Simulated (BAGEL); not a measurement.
# UHF/def2-SVP (density fitting with qzvpp-jkfit) run of CH6NOSi (SMILES [CH2]O[SiH2]N)

What is the vertical ionisation energy of CH6NOSi at UHF/def2-SVP (density fitting with qzvpp-jkfit)? 

Program for the calculation: BAGEL 1.2.2.

### 1 The system as given

The species is CH6NOSi (10 atoms), meant as a doublet with charge 0. SMILES: `[CH2]O[SiH2]N`. Geometry: relaxed at GFN2-xTB. This is one conformer, not always the lowest.

Bond lengths: C1–O2 1.332 Å, O2–Si3 1.632 Å, Si3–N4 1.726 Å, C1–H5 1.072 Å, C1–H6 1.072 Å, Si3–H7 1.459 Å, Si3–H8 1.463 Å, N4–H9 1.009 Å, N4–H10 1.006 Å. Some angles: C1–O2–Si3 133.6°, O2–Si3–N4 109.3°, O2–C1–H5 116.6°, O2–C1–H6 120.8°, O2–Si3–H7 97.5°, O2–Si3–H8 112.9°, N4–Si3–H7 118.9°, N4–Si3–H8 103.5°, Si3–N4–H9 119.2°, Si3–N4–H10 119.3°.

### 2 The energy at UHF/def2-SVP (density fitting with qzvpp-jkfit)

Input file job.json:

```json
{ "bagel": [

{
  "title": "molecule",
  "basis": "svp",
  "df_basis": "qzvpp-jkfit",
  "angstrom": true,
  "geometry": [
    { "atom": "C", "xyz": [   -1.159390,    1.088650,   -1.087210 ] },
    { "atom": "O", "xyz": [   -0.270910,    0.096880,   -1.130170 ] },
    { "atom": "Si", "xyz": [    0.313700,   -0.940480,   -0.014590 ] },
    { "atom": "N", "xyz": [    0.868190,   -0.051010,    1.356220 ] },
    { "atom": "H", "xyz": [   -1.371110,    1.584860,   -2.013580 ] },
    { "atom": "H", "xyz": [   -1.583770,    1.406050,   -0.155220 ] },
    { "atom": "H", "xyz": [    1.292590,   -1.604970,   -0.867990 ] },
    { "atom": "H", "xyz": [   -0.715680,   -1.818050,    0.542460 ] },
    { "atom": "H", "xyz": [    1.410540,    0.787470,    1.212040 ] },
    { "atom": "H", "xyz": [    1.215850,   -0.549380,    2.158030 ] }
  ]
},
{ "title": "uhf", "nopen": 1 },
{ "title": "print", "file": "orbitals.molden", "orbitals": true }

]}
```

Started as:

```bash
$ BAGEL_NUM_THREADS=1 BAGEL job.json > job.out
```

The log of the run:

```text
* using 1 threads per process

  ===============================================================
  ===============================================================

  *** Geometry ***

  { "atom" : "C", "xyz" : [     -2.190930,      2.057250,     -2.054529 ] },
  { "atom" : "O", "xyz" : [     -0.511946,      0.183077,     -2.135712 ] },
  { "atom" : "Si", "xyz" : [      0.592807,     -1.777250,     -0.027571 ] },
  { "atom" : "N", "xyz" : [      1.640641,     -0.096395,      2.562884 ] },
  { "atom" : "H", "xyz" : [     -2.591022,      2.994951,     -3.805115 ] },
  { "atom" : "H", "xyz" : [     -2.992892,      2.657049,     -0.293323 ] },
  { "atom" : "H", "xyz" : [      2.442641,     -3.032954,     -1.640263 ] },
  { "atom" : "H", "xyz" : [     -1.352439,     -3.435617,      1.025101 ] },
  { "atom" : "H", "xyz" : [      2.665534,      1.488103,      2.290424 ] },
  { "atom" : "H", "xyz" : [      2.297624,     -1.038178,      4.078086 ] },

  Number of auxiliary basis functions:      465

  Since a DF basis is specified, we compute 2- and 3-index integrals:
    o Being stored without compression. Storage requirement is 0.030 GB

  Number of basis functions:       90
  Number of electrons      :       41

    * METHOD: MOLECULE                             0.21

  *** Open-shell HF ***

  === Nuclear Repulsion ===
   174.2075779454

      * DIIS with orbital gradients will be used.

  === UHF iteration (svp) ===
      0       -459.18715560          0.03535850           0.14
      1       -459.33427988          0.02069550           0.14
      2       -459.37156690          0.01194852           0.14
      3       -459.39078104          0.00094837           0.14
      4       -459.39115684          0.00041255           0.14
      5       -459.39123803          0.00012107           0.14
      6       -459.39127336          0.00005928           0.14
      7       -459.39128314          0.00002381           0.14
      8       -459.39128572          0.00000523           0.14
      9       -459.39128604          0.00000241           0.14
     10       -459.39128608          0.00000121           0.14
     11       -459.39128611          0.00000056           0.14
     12       -459.39128611          0.00000023           0.14
     13       -459.39128611          0.00000008           0.14
     14       -459.39128611          0.00000004           0.14
     15       -459.39128611          0.00000002           0.14
     16       -459.39128611          0.00000001           0.14
    * SCF iteration converged.

    * S^2 (UHF) is 0.7617

    * Permanent dipole moment:
           (   -0.355557,    -0.130491,    -0.577410) a.u.

    * METHOD: UHF                                  2.55

    * METHOD: PRINT                                0.01

  ===============================================================
```

Run time: 3 s. Hardware: 1 thread of Arm Neoverse V2, shared host; peak memory 0.12 GiB.

### 3 The singlet cation at the same level

Input file calc.json:

```json
{ "bagel" : [

{
  "title" : "molecule",
  "basis" : "svp",
  "df_basis" : "qzvpp-jkfit",
  "angstrom" : true,
  "geometry" : [
    { "atom" : "C", "xyz" : [   -1.159390,    1.088650,   -1.087210 ] },
    { "atom" : "O", "xyz" : [   -0.270910,    0.096880,   -1.130170 ] },
    { "atom" : "Si", "xyz" : [    0.313700,   -0.940480,   -0.014590 ] },
    { "atom" : "N", "xyz" : [    0.868190,   -0.051010,    1.356220 ] },
    { "atom" : "H", "xyz" : [   -1.371110,    1.584860,   -2.013580 ] },
    { "atom" : "H", "xyz" : [   -1.583770,    1.406050,   -0.155220 ] },
    { "atom" : "H", "xyz" : [    1.292590,   -1.604970,   -0.867990 ] },
    { "atom" : "H", "xyz" : [   -0.715680,   -1.818050,    0.542460 ] },
    { "atom" : "H", "xyz" : [    1.410540,    0.787470,    1.212040 ] },
    { "atom" : "H", "xyz" : [    1.215850,   -0.549380,    2.158030 ] }
  ]
},
{
  "title" : "hf",
  "charge" : 1
},
{
  "title" : "print",
  "file" : "orbitals.molden",
  "orbitals" : true
}

]}
```

Started as:

```bash
$ BAGEL_NUM_THREADS=1 BAGEL calc.json > calc.out
```

The log of the run:

```text
* using 1 threads per process

  ===============================================================
  ===============================================================

  *** Geometry ***

  { "atom" : "C", "xyz" : [     -2.190930,      2.057250,     -2.054529 ] },
  { "atom" : "O", "xyz" : [     -0.511946,      0.183077,     -2.135712 ] },
  { "atom" : "Si", "xyz" : [      0.592807,     -1.777250,     -0.027571 ] },
  { "atom" : "N", "xyz" : [      1.640641,     -0.096395,      2.562884 ] },
  { "atom" : "H", "xyz" : [     -2.591022,      2.994951,     -3.805115 ] },
  { "atom" : "H", "xyz" : [     -2.992892,      2.657049,     -0.293323 ] },
  { "atom" : "H", "xyz" : [      2.442641,     -3.032954,     -1.640263 ] },
  { "atom" : "H", "xyz" : [     -1.352439,     -3.435617,      1.025101 ] },
  { "atom" : "H", "xyz" : [      2.665534,      1.488103,      2.290424 ] },
  { "atom" : "H", "xyz" : [      2.297624,     -1.038178,      4.078086 ] },

  Number of auxiliary basis functions:      465

  Since a DF basis is specified, we compute 2- and 3-index integrals:
    o Being stored without compression. Storage requirement is 0.030 GB

  Number of basis functions:       90
  Number of electrons      :       41

    * METHOD: MOLECULE                             0.21

  *** RHF ***

  === Nuclear Repulsion ===
   174.2075779454

      * DIIS with orbital gradients will be used.

  === RHF iteration (svp) ===
      0       -458.92867538          0.01813183           0.07
      1       -459.07003463          0.01104231           0.07
      2       -459.12783749          0.00161643           0.07
      3       -459.12949442          0.00070674           0.07
      4       -459.12975809          0.00011175           0.07
      5       -459.12976712          0.00002623           0.07
      6       -459.12976794          0.00001081           0.07
      7       -459.12976813          0.00000344           0.07
      8       -459.12976815          0.00000169           0.07
      9       -459.12976815          0.00000064           0.07
     10       -459.12976815          0.00000029           0.07
     11       -459.12976815          0.00000010           0.07
     12       -459.12976815          0.00000002           0.07
     13       -459.12976815          0.00000001           0.07
    * SCF iteration converged.

    * Permanent dipole moment:
           (    1.276124,    -1.678383,     0.751690) a.u.

    * METHOD: HF                                   1.12

    * METHOD: PRINT                                0.01

  ===============================================================
```

Wall time 1.5 s (1 thread of Arm Neoverse V2, shared host); peak memory 0.12 GiB.

### 4 What came out

Level: UHF/def2-SVP (density fitting with qzvpp-jkfit).

| quantity | value |
| --- | --- |
| doublet CH6NOSi: total energy | -459.39129 Eh |
| doublet CH6NOSi: dipole moment | 1.76 D |
| doublet CH6NOSi: ⟨S²⟩ | 0.762 |
| singlet cation: total energy | -459.12977 Eh |
| singlet cation: HOMO energy | -15.58 eV |
| singlet cation: LUMO energy | -5.59 eV |
| singlet cation: HOMO–LUMO gap | 9.98 eV |
| vertical ionisation energy (to the singlet cation) | 7.116 eV |

The vertical ionisation energy comes to 7.12 eV (164 kcal/mol). Only the singlet of the ionised species was computed; a triplet could lie lower.
